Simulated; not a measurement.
# Si63As (As donor in Si, 64 sites, scaled cell): the cost of one run

Computed with an electronic-structure code (DFT PBE, scalar-relativistic, plane waves, PAW, unless a step's input says otherwise).

## 1. The structure to begin with

Symmetry: P-43m, No. 215, cubic system. The conventional cell has a = 10.862 Å, b = 10.862 Å, c = 10.862 Å, α = 90.00°, β = 90.00°, γ = 90.00°. Around As (site symmetry -43m) lie 4 Si at 2.35 Å. Si (site symmetry m) has 4 Si at 2.35 Å in its first shell of neighbours. Si (site symmetry 3m) has 1 As at 2.35 Å and 3 Si at 2.35 Å in its first shell of neighbours. Si (site symmetry -42m) has 4 Si at 2.35 Å in its first shell of neighbours. Si (site symmetry 3m) has 4 Si at 2.35 Å in its first shell of neighbours. Only part of the 10 independent sites is listed.

As a file:

```
As Si
1.0
    10.86200    0.00000    0.00000
     0.00000   10.86200    0.00000
     0.00000    0.00000   10.86200
As Si
1 63
Cartesian
  0.0000 0.0000 0.0000
  0.0000 2.7155 2.7155
  2.7155 0.0000 2.7155
  2.7155 2.7155 0.0000
  1.3578 1.3578 1.3578
  1.3578 4.0732 4.0732
  4.0732 1.3578 4.0732
  4.0732 4.0732 1.3578
  0.0000 0.0000 5.4310
  0.0000 2.7155 8.1465
  2.7155 0.0000 8.1465
  2.7155 2.7155 5.4310
  1.3578 1.3578 6.7888
  1.3578 4.0732 9.5043
  4.0732 1.3578 9.5043
  4.0732 4.0732 6.7888
  0.0000 5.4310 0.0000
  0.0000 8.1465 2.7155
  2.7155 5.4310 2.7155
  2.7155 8.1465 0.0000
  1.3578 6.7888 1.3578
  1.3578 9.5043 4.0732
  4.0732 6.7888 4.0732
  4.0732 9.5043 1.3578
  0.0000 5.4310 5.4310
  0.0000 8.1465 8.1465
  2.7155 5.4310 8.1465
  2.7155 8.1465 5.4310
  1.3578 6.7888 6.7888
  1.3578 9.5043 9.5043
  4.0732 6.7888 9.5043
  4.0732 9.5043 6.7888
  5.4310 0.0000 0.0000
  5.4310 2.7155 2.7155
  8.1465 0.0000 2.7155
  8.1465 2.7155 0.0000
  6.7888 1.3578 1.3578
  6.7888 4.0732 4.0732
  9.5043 1.3578 4.0732
  9.5043 4.0732 1.3578
  5.4310 0.0000 5.4310
  5.4310 2.7155 8.1465
  8.1465 0.0000 8.1465
  8.1465 2.7155 5.4310
  6.7888 1.3578 6.7888
  6.7888 4.0732 9.5043
  9.5043 1.3578 9.5043
  9.5043 4.0732 6.7888
  5.4310 5.4310 0.0000
  5.4310 8.1465 2.7155
  8.1465 5.4310 2.7155
  8.1465 8.1465 0.0000
  6.7888 6.7888 1.3578
  6.7888 9.5043 4.0732
  9.5043 6.7888 4.0732
  9.5043 9.5043 1.3578
  5.4310 5.4310 5.4310
  5.4310 8.1465 8.1465
  8.1465 5.4310 8.1465
  8.1465 8.1465 5.4310
  6.7888 6.7888 6.7888
  6.7888 9.5043 9.5043
  9.5043 6.7888 9.5043
  9.5043 9.5043 6.7888
```

## 2. Single point: Si63As defect cell, total moment held at 1 μB

File input.yaml:

```yaml
crystal:
  lattice:
    - [10.862, 0.0, 0.0]
    - [0.0, 10.862, 0.0]
    - [0.0, 0.0, 10.862]
  atoms:
    - { symbol: As, position: [0.0, 0.0, 0.0], spin: 1.0 }
    - { symbol: Si, position: [0.0, 0.25, 0.25] }
    - { symbol: Si, position: [0.25, 0.0, 0.25] }
    - { symbol: Si, position: [0.25, 0.25, 0.0] }
    - { symbol: Si, position: [0.125, 0.125, 0.125] }
    - { symbol: Si, position: [0.125, 0.375, 0.375] }
    - { symbol: Si, position: [0.375, 0.125, 0.375] }
    - { symbol: Si, position: [0.375, 0.375, 0.125] }
    - { symbol: Si, position: [0.0, 0.0, 0.5] }
    - { symbol: Si, position: [0.0, 0.25, 0.75] }
    - { symbol: Si, position: [0.25, 0.0, 0.75] }
    - { symbol: Si, position: [0.25, 0.25, 0.5] }
    - { symbol: Si, position: [0.125, 0.125, 0.625] }
    - { symbol: Si, position: [0.125, 0.375, 0.875] }
    - { symbol: Si, position: [0.375, 0.125, 0.875] }
    - { symbol: Si, position: [0.375, 0.375, 0.625] }
    - { symbol: Si, position: [0.0, 0.5, 0.0] }
    - { symbol: Si, position: [0.0, 0.75, 0.25] }
    - { symbol: Si, position: [0.25, 0.5, 0.25] }
    - { symbol: Si, position: [0.25, 0.75, 0.0] }
    - { symbol: Si, position: [0.125, 0.625, 0.125] }
    - { symbol: Si, position: [0.125, 0.875, 0.375] }
    - { symbol: Si, position: [0.375, 0.625, 0.375] }
    - { symbol: Si, position: [0.375, 0.875, 0.125] }
    - { symbol: Si, position: [0.0, 0.5, 0.5] }
    - { symbol: Si, position: [0.0, 0.75, 0.75] }
    - { symbol: Si, position: [0.25, 0.5, 0.75] }
    - { symbol: Si, position: [0.25, 0.75, 0.5] }
    - { symbol: Si, position: [0.125, 0.625, 0.625] }
    - { symbol: Si, position: [0.125, 0.875, 0.875] }
    - { symbol: Si, position: [0.375, 0.625, 0.875] }
    - { symbol: Si, position: [0.375, 0.875, 0.625] }
    - { symbol: Si, position: [0.5, 0.0, 0.0] }
    - { symbol: Si, position: [0.5, 0.25, 0.25] }
    - { symbol: Si, position: [0.75, 0.0, 0.25] }
    - { symbol: Si, position: [0.75, 0.25, 0.0] }
    - { symbol: Si, position: [0.625, 0.125, 0.125] }
    - { symbol: Si, position: [0.625, 0.375, 0.375] }
    - { symbol: Si, position: [0.875, 0.125, 0.375] }
    - { symbol: Si, position: [0.875, 0.375, 0.125] }
    - { symbol: Si, position: [0.5, 0.0, 0.5] }
    - { symbol: Si, position: [0.5, 0.25, 0.75] }
    - { symbol: Si, position: [0.75, 0.0, 0.75] }
    - { symbol: Si, position: [0.75, 0.25, 0.5] }
    - { symbol: Si, position: [0.625, 0.125, 0.625] }
    - { symbol: Si, position: [0.625, 0.375, 0.875] }
    - { symbol: Si, position: [0.875, 0.125, 0.875] }
    - { symbol: Si, position: [0.875, 0.375, 0.625] }
    - { symbol: Si, position: [0.5, 0.5, 0.0] }
    - { symbol: Si, position: [0.5, 0.75, 0.25] }
    - { symbol: Si, position: [0.75, 0.5, 0.25] }
    - { symbol: Si, position: [0.75, 0.75, 0.0] }
    - { symbol: Si, position: [0.625, 0.625, 0.125] }
    - { symbol: Si, position: [0.625, 0.875, 0.375] }
    - { symbol: Si, position: [0.875, 0.625, 0.375] }
    - { symbol: Si, position: [0.875, 0.875, 0.125] }
    - { symbol: Si, position: [0.5, 0.5, 0.5] }
    - { symbol: Si, position: [0.5, 0.75, 0.75] }
    - { symbol: Si, position: [0.75, 0.5, 0.75] }
    - { symbol: Si, position: [0.75, 0.75, 0.5] }
    - { symbol: Si, position: [0.625, 0.625, 0.625] }
    - { symbol: Si, position: [0.625, 0.875, 0.875] }
    - { symbol: Si, position: [0.875, 0.625, 0.875] }
    - { symbol: Si, position: [0.875, 0.875, 0.625] }
magnetization:
  spin_polarized: true
  initial_magnetization: 1
  spin_locking: { lock_magnetization: hard }
scf:
  occupations: { method: fixed }
output:
  forces: true
  stress: false
  eigenvalues: true
  efg: {}
kpoints:
  mp_grid: { grid: [1, 1, 1] }
hamiltonian:
  xc: pbe
```

On the command line:

```
dft run input.yaml --threads 8 --pin off --max-ram 24576MiB --backend cpu --events-out ev --progress --plain --runs-dir out
```

What time and memory should one allow on 8 threads of Intel Xeon Platinum 8259CL at 2.50GHz (Skylake/Cascade Lake), shared host?

About 12 s, with a peak of 1.8 GiB.
